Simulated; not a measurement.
# NbAs: from a guess to a relaxed structure, part 4 of 4

Where does this trial cell of NbAs go when cell and atoms are let free?

DFT PBE, scalar-relativistic, plane waves, PAW.

## 7. Variant: basis.precision f64, eigensolver.kind davidson

Input file input.yaml:

```yaml
crystal:
  lattice:
    - [3.5826817836, 0.0, 0.0]
    - [0.0, 3.5826817836, 0.0]
    - [0.0, 0.0, 23.8]
  atoms:
    - { symbol: Nb, position: [0.0, 0.0, 0.2941176471], spin: 1.12 }
    - { symbol: As, position: [0.5, 0.5, 0.2941176471] }
  periodic: [true, true, false]
basis:
  ecutwfc: 420
  precision: f64
kpoints:
  mp_grid: { grid: [16, 16, 1] }
hamiltonian:
  xc: pbe
scf:
  occupations: { method: gaussian, width: 0.1 }
  eigensolver: { kind: davidson }
output:
  forces: true
  eigenvalues: true
  stress: true
magnetization:
  spin_polarized: true
relax:
  adjacent_minimum: "off"
  f_tol: 0.01
  max_steps: 80
  cell: { stress_2d_tol: 0.02 }
```

Command:

```bash
> dft run input.yaml --threads 1 --pin off --max-ram 2048MiB --backend cpu --events-out ev --progress --plain --runs-dir out
```

Standard output:

```text
Warning: RAYON_NUM_THREADS=1 ignored (pool sized by the plan → 1); use --threads N
Engine: dft, aarch64-unknown-linux-gnu
Pseudopotentials: kind: paw
Pseudopotential: Nb, paw, valence charge 13, recommended cutoff 420 eV (normal), Nb.paw
Pseudopotential: As, paw, valence charge 15, recommended cutoff 420 eV (normal), As.paw
Functional definition: PBE
  parameter kappa = 0.804
  parameter beta = 0.06672455060314922
  exchange = pbe_x(kappa = kappa, mu = beta*pi^2/3)
  correlation = pbe_c(beta = beta)
Crystal: 2 atoms, lattice volume = 305.487 Å³
Basis set: ecut = 420 eV, 5915 PW (Γ), exchange–correlation on 48×48×320 points (8 copies of the dense FFT grid, shifted against one another)
Bands: 19, of which v1, the nominal top of the filled ones, is band 14 counted from 1 (13 counted from 0)
Symmetry: 16 space group operations
Space group: P4/mmm (ITA 123), of the structure as read, at distance tolerance 6.7e-5 Å
Magnetic group: BNS 123.339 (UNI 999), of the structure as read, at distance tolerance 6.7e-5 Å
k-points: 45 of 256
Non-local potential: Nb, projectors of the file, l = 0: 3, l = 1: 2, l = 2: 2, l = 3: 1
Non-local potential: As, projectors of the file, l = 0: 2, l = 1: 2, l = 2: 3, l = 3: 1
PAW form: soft (Blöchl's): semilocal exchange-correlation on the pseudo side does not see the compensation charge
PAW one-centre angular grid: Nb, 590 points (default); XC on 64 Gauss nodes
PAW one-centre angular grid: As, 590 points (default); XC on 64 Gauss nodes
Initial density: superposition of atomic densities (neutral atoms: chi_scale 0, normalization atom)
Starting moments: Σ|m| = 1.12 μB on 1 of 2 sites
Initial wavefunctions: pseudopotential atomic-orbital guess
Functional: x = pbe(κ = 0.804, μ = 0.2195149727645171), c = pbe(β = 0.06672455060314922)
iter 1 solved again at ethr=1.30e-2 eV; its pass at ethr=1.00e-1 eV (dr2=3.65e0 eV) is discarded
SCF iter   1: F=—  HF=-9407.741369 eV  |F-HF|=—  |Δ(HF+E_count)|=         —  Δρ=1.24e-2 (↑1.24e-2 ↓1.24e-2)  dr2=3.69e0  dr2_m=1.97e-2  M=0.994 μB ∫|m|=1.038 μB  β_m=0.30  ethr=1.30e-2  ⟨swp⟩=5.6  Hψ=8761  notcnv=0
Mixer restart at iter 1: flushing history
preconditioner: auto → LDOS  [metal: Δε(μ)=0.021 eV  Ē_g=7.232 eV  σ=0.100 eV  W_gap=0.12  n_scr=32 (ndim 8)  ℏωp=6.7 eV  f_vac=0.777  D(μ)=3.52/eV (n_scr^D=10)]
spin=Collinear: LDOS preconditioning applied to the charge; magnetization (m = ρ↑ − ρ↓) channel mixes plain (no charge-response kernel on spin).
SCF iter   2: F=—  HF=-9407.235651 eV  |F-HF|=—  |Δ(HF+E_count)|=   5.06e-1  Δρ=9.37e-3 (↑8.51e-3 ↓9.37e-3)  dr2=1.78e0  dr2_m=1.92e-2  M=1.027 μB ∫|m|=1.091 μB  β_m=0.64  ethr=1.30e-2  ⟨swp⟩=2.3  Hψ=3450  notcnv=0  defer=10
iter 3 solved again at ethr=2.28e-4 eV; its pass at ethr=6.37e-3 eV (dr2=6.39e-2 eV) is discarded
SCF iter   3: F=—  HF=-9407.092379 eV  |F-HF|=—  |Δ(HF+E_count)|=   1.43e-1  Δρ=4.92e-3 (↑4.92e-3 ↓2.21e-3)  dr2=6.45e-2  dr2_m=2.24e-2  M=1.240 μB ∫|m|=1.309 μB  β_m=0.82  ethr=2.28e-4  ⟨swp⟩=4.4  Hψ=8547  notcnv=0  defer=57
SCF iter   4: F=—  HF=-9407.140695 eV  |F-HF|=—  |Δ(HF+E_count)|=         —  Δρ=2.43e-3 (↑2.19e-3 ↓2.43e-3)  dr2=9.13e-3  dr2_m=1.18e-2  M=1.484 μB ∫|m|=1.555 μB  β_m=0.82  ethr=2.28e-4  ⟨swp⟩=4.3  Hψ=4728  notcnv=0  defer=41
SCF iter   5: F=—  HF=-9407.142781 eV  |F-HF|=—  |Δ(HF+E_count)|=   2.09e-3  Δρ=1.07e-3 (↑5.24e-4 ↓1.07e-3)  dr2=5.79e-3  dr2_m=1.19e-3  M=1.530 μB ∫|m|=1.613 μB  β_m=0.89  ethr=3.26e-5  ⟨swp⟩=3.6  Hψ=4419  notcnv=0  defer=18
SCF iter   6: F=—  HF=-9407.144269 eV  |F-HF|=—  |Δ(HF+E_count)|=   1.49e-3  Δρ=8.19e-4 (↑8.19e-4 ↓3.01e-4)  dr2=2.05e-3  dr2_m=7.57e-4  M=1.568 μB ∫|m|=1.672 μB  β_m=0.89  ethr=2.07e-5  ⟨swp⟩=3.9  Hψ=4321  notcnv=0  defer=10
SCF iter   7: F=—  HF=-9407.144309 eV  |F-HF|=—  |Δ(HF+E_count)|=   4.02e-5  Δρ=3.12e-4 (↑3.12e-4 ↓2.23e-4)  dr2=1.59e-4  dr2_m=1.80e-4  M=1.587 μB ∫|m|=1.698 μB  β_m=0.94  ethr=7.32e-6  ⟨swp⟩=3.6  Hψ=3680  notcnv=0  defer=4
SCF iter   8: F=—  HF=-9407.144502 eV  |F-HF|=—  |Δ(HF+E_count)|=         —  Δρ=1.20e-4 (↑1.20e-4 ↓1.07e-4)  dr2=2.01e-5  dr2_m=2.73e-5  M=1.611 μB ∫|m|=1.730 μB  β_m=0.94  ethr=5.67e-7  ⟨swp⟩=4.7  Hψ=4439  notcnv=0  defer=5
SCF iter   9: F=—  HF=-9407.144524 eV  |F-HF|=—  |Δ(HF+E_count)|=   2.15e-5  Δρ=3.88e-5 (↑3.88e-5 ↓2.91e-5)  dr2=6.59e-6  dr2_m=1.98e-6  M=1.618 μB ∫|m|=1.740 μB  β_m=0.86  ethr=7.19e-8  ⟨swp⟩=4.0  Hψ=4271  notcnv=0  defer=5
SCF iter  10: F=—  HF=-9407.144526 eV  |F-HF|=—  |Δ(HF+E_count)|=   1.95e-6  Δρ=1.45e-5 (↑1.45e-5 ↓9.56e-6)  dr2=1.78e-6  dr2_m=1.64e-7  M=1.620 μB ∫|m|=1.742 μB  β_m=0.75  ethr=2.35e-8  ⟨swp⟩=3.2  Hψ=3430  notcnv=0  defer=5
SCF iter  11: F=—  HF=-9407.144526 eV  |F-HF|=—  |Δ(HF+E_count)|=   8.13e-7  Δρ=3.88e-6 (↑3.88e-6 ↓2.42e-6)  dr2=1.41e-7  dr2_m=5.83e-9  M=1.621 μB ∫|m|=1.743 μB  β_m=0.68  ethr=6.37e-9  ⟨swp⟩=3.6  Hψ=3412  notcnv=0  defer=5
iter 12 did not close the SCF: its close was put off until two iterations running show no level that it waits for move by more than its bar (scf_convergence_deferred on its scf_iter line)
SCF iter  12: F=-9407.144527 eV  HF=-9407.144527 eV  |F-HF|=4.34e-8  |Δ(HF+E_count)|=   2.49e-7  Δρ=1.18e-6 (↑1.12e-6 ↓1.18e-6)  dr2=1.95e-8  dr2_m=4.54e-10  M=1.621 μB ∫|m|=1.743 μB  β_m=0.71  ethr=5.04e-10  ⟨swp⟩=4.1  Hψ=4030  notcnv=0  defer=4
iter 13 did not close the SCF: its close was put off until two iterations running show no level that it waits for move by more than its bar (scf_convergence_deferred on its scf_iter line)
SCF iter  13: F=-9407.144527 eV  HF=-9407.144527 eV  |F-HF|=9.49e-9  |Δ(HF+E_count)|=   4.89e-8  Δρ=2.92e-7 (↑2.92e-7 ↓2.79e-7)  dr2=1.09e-9  dr2_m=1.36e-11  M=1.621 μB ∫|m|=1.743 μB  β_m=0.78  ethr=6.95e-11  ⟨swp⟩=3.3  Hψ=3697  notcnv=0  defer=3
SCF iter  14: F=-9407.144527 eV  HF=-9407.144527 eV  |F-HF|=1.50e-9  |Δ(HF+E_count)|=   8.82e-9  Δρ=1.27e-7 (↑1.27e-7 ↓5.78e-8)  dr2=9.68e-11  dr2_m=9.36e-12  M=1.621 μB ∫|m|=1.743 μB  ethr=3.90e-12  ⟨swp⟩=4.0  Hψ=4341  notcnv=0  defer=2
the search or the solves at the SCF's close seem to have found levels that the self-consistency loop had missed (the run counts 9). By its estimate they hold under 1e-12 electrons; where the run keeps them, the occupations were computed again with them
SCF 1 converged in 14 iterations: F = -9407.144527 eV  dr2 = 9.68e-11
  Residual-converged pass: ⟨swp⟩=1.8  Hψ=1861  notcnv=0  max |occ|·‖R‖ = 6.7e-6 eV (tolerance 6.7e-6 eV)  dr2=9.84e-11  dr2_m=9.20e-12  dr2_onsite=1.55e-11  max |Δocc| = 2.8e-10
relax step   1: F+E_penalty+E_count = -9407.14452677 eV  Δ(F+E_penalty+E_count) = +0.000e0 eV  max|allowed force component| = 5.522e-30 eV/Å  Δτ_max = 0.0000 Å  P = +1.079 N/m  Ω = 305.487 Å³  fix = [c, alpha, beta]  reactions: c +0.000 N/m  (14 SCF iters, dr2 threshold 1.00e-7 eV, accepted)
[... 21 lines left out ...]
relax step   2: F+E_penalty+E_count = -9407.15138663 eV  Δ(F+E_penalty+E_count) = -6.860e-3 eV  max|allowed force component| = 4.339e-30 eV/Å  Δτ_max = 0.0000 Å  P = +0.034 N/m  Ω = 310.297 Å³  energy of the carried Pulay correction = -1.016e-4 eV  fix = [c, alpha, beta]  reactions: c +0.000 N/m  (8 SCF iters, dr2 threshold 2.00e-7 eV, accepted)
[... 13 lines left out ...]
relax step   3: F+E_penalty+E_count = -9407.15139068 eV  Δ(F+E_penalty+E_count) = -4.047e-6 eV  max|allowed force component| = 3.277e-25 eV/Å  Δτ_max = 0.0000 Å  P = +0.001 N/m  Ω = 310.458 Å³  energy of the carried Pulay correction = -1.049e-4 eV  fix = [c, alpha, beta]  reactions: c +0.000 N/m  (6 SCF iters, dr2 threshold 2.96e-9 eV, accepted)
[... 17 lines left out ...]
relax step   4: F+E_penalty+E_count = -9407.15149643 eV  Δ(F+E_penalty+E_count) = -1.057e-4 eV  max|allowed force component| = 3.282e-25 eV/Å  Δτ_max = 0.0000 Å  P = +0.001 N/m  Ω = 310.458 Å³  fix = [c, alpha, beta]  reactions: c +0.000 N/m  stress off target by 1.07e-3 N/m on what of the cell is left free  SCF on the basis re-selected at this cell (its energy is not comparable with the rows above)  (8 SCF iters)
basis re-selected at this cell: Δ(F+E_penalty+E_count) = -1.057e-4 eV, ΔP = +0.000 N/m vs the last step (what re-selecting the basis moved, of the pressure what is left beyond the Pulay correction that the steps carried, after the strain that the cell walked since its last selection, with what the two solves' SCF thresholds leave and, on support functions, any second-order correction that the steps lacked; it is no measure of the basis error at this ecutwfc). The dense FFT grid was sized anew with the basis: this SCF ran on 25×25×160 points, the steps before it on 24×24×160, so part of this shift can come from that change (see relax.cell in the input reference). This SCF's stress stands 1.07e-3 N/m from its target on what of the cell is left free (relax.cell.stress_2d_tol is 2.00e-2 N/m) and its largest allowed force component is 3.28e-25 eV/Å (relax.f_tol is 1.00e-2 eV/Å): within both
SCF converged after 8 iterations
Magnetization: 1.6940 μB (14.8470 up, 13.1530 down)
Absolute magnetization: 1.8342 μB (∫|ρ↑−ρ↓|, with the PAW one-centre terms)
Spin contamination: 0.0199 ħ² per cell (⟨S²⟩ above its minimum at these occupations)
Per-site moments (μB) at R_I (Å): [(1.0115002104667314, 1.0534687765637865), (-0.050332746343490255, 1.0534687765637865)]
Free energy (F): -9407.151496 eV
Harris-Foulkes:  -9407.151496 eV  (|F-HF|=1.35e-10)
Internal energy: -9407.142068 eV  (E = F + TS)
E sigma→0 (E₀):  -9407.146782 eV
Entropy (-TS):   -0.009428 eV (-4.714 meV/atom)
Fermi energy:    -4.425787 eV
--- Per-component energies (eV) ---
  E_band       = -822.569112
  E_kinetic    = 495.688709
  E_local      = -31496.194497  (includes V_loc(G=0)·N_el)
  E_nonlocal   = -548.813740
  E_hartree    = 15446.150548
  E_xc         = -252.746911
  E_vxc        = -289.474010  (∫ρ·V_xc dr)
  E_paw        = -4909.269780  (= ΣΔE_a)
  E_vpaw       = 123.923493  (= ΣTr[D̂ρ^β])
  E_aug_tail   = 0.000014  (compensation charges beyond the density's cutoff)
  E_ewald      = 11858.043589
  E_smearing   = -0.009428  (= −TS)
  E_closure    = -0.000000  (closes the sum)
  Σ components = -9407.151496   (vs F -9407.151496, Δ=0.00e0)
--- Forces (eV/Å), atoms counted from 1 ---
  atom   1  Nb     0.00000000     0.00000000     0.00000000
  atom   2  As    -0.00000000     0.00000000     0.00000000
  max |Σ_I F_I| component: 4.85e-25 eV/Å
--- 2D stress c σ (N/m, compression-positive) ---
        0.001072       0.000000       0.000000
        0.000000       0.001072       0.000000
        0.000000       0.000000       0.000000
  P = ½ c Tr σ = 0.0011 N/m
--- Band table (eV; the first three rows and the last of 90) ---
  k-point 0 ↑: bands = ["-60.2272", "-40.0194", "-40.0040", "-39.9970", "-39.9970", "-39.9701", "-36.3705", "-36.3489", "-36.3489", "-16.4602", "-7.0365", "-7.0127", "-5.4649", "-4.8362", "-4.6598", "-4.6598", "-4.3063", "-4.3063", "-0.7911"]
  k-point 1 ↑: bands = ["-60.2269", "-40.0197", "-40.0050", "-39.9971", "-39.9970", "-39.9699", "-36.3700", "-36.3533", "-36.3467", "-16.4160", "-7.0811", "-7.0664", "-5.5718", "-5.4523", "-4.7615", "-4.2979", "-4.2576", "-3.8392", "-0.7015"]
  k-point 2 ↑: bands = ["-60.2262", "-40.0208", "-40.0081", "-39.9974", "-39.9970", "-39.9696", "-36.3687", "-36.3657", "-36.3403", "-16.2864", "-7.3375", "-7.1487", "-6.2961", "-5.4146", "-4.9010", "-4.2737", "-4.1147", "-2.8610", "-0.5111"]
  k-point 44 ↓: bands = ["-59.4270", "-40.0365", "-40.0114", "-40.0114", "-40.0035", "-39.9662", "-35.7529", "-35.7529", "-35.0366", "-15.4842", "-7.3961", "-7.3961", "-5.0645", "-4.6640", "-4.6640", "-2.6701", "-2.2899", "-1.0267", "-0.6965"]
--- Relaxed structure (3 steps of the walk, 3 accepted, 1 SCFs on fresh bases) ---
  F+E_penalty+E_count = -9407.15149643 eV   max|allowed force component| = 3.282e-25 eV/Å   (the final SCF, on the basis selected at the relaxed cell)
  cell:  # Å, volume = 310.4577 Å³
    - [3.611708682068118, 2.0490264951233325e-34, 0.0]
    - [2.0490264951233325e-34, 3.611708682068118, 0.0]
    - [0.0, 0.0, 23.8]
  atoms:
    - { symbol: Nb, position: [1.3439164156326467e-35, -1.2868893973670072e-85, 0.2941176471] }
    - { symbol: As, position: [0.49999999999999994, 0.49999999999999994, 0.2941176471] }
```

It took 2.5 min on 1 thread of Arm Neoverse V2, shared host; peak memory 0.69 GiB.

| run | ending | energy change | gap (eV) | abs. moment (μB) | force (eV/Å) | cycles | time |
| --- | --- | --- | --- | --- | --- | --- | --- |
| step 6 | converged | 0 | 0.00 | 1.83 | 0.00 | - | 2.4 min |
| variant | converged | 0.0 meV/atom | 0.00 | 1.83 | 0.00 | - | 2.5 min |

With the changed arithmetic precision and solver the energy agrees within 0.5 meV/atom.

## 8. Summary of results

This closing draws on all 4 parts. Changes of volume or cell count from the first structure of part 1.

| quantity | value |
| --- | --- |
| symmetry at the end (tolerance 0.05 Å) | layer group p4/mmm (No. 61) |
| relaxed cell | a = 3.612 Å, b = 3.612 Å, γ = 90.0° |
| area | 6.52 Å²/atom |
| thickness between outermost nuclei | 0.00 Å |
| energy over the elements | +0.64 eV/atom |
| gap on the mesh | none (metal) |
| total moment | 1.69 μB/cell |

What this shows: The layer group p4/mmm (No. 61) is kept, and the area per atom shrinks by 30.7 % from the first guess. With a positive formation energy it can't be a ground state. No finished test with a distortion of lower symmetry is shown, so the end may be a saddle point. Other magnetic orders were not searched.
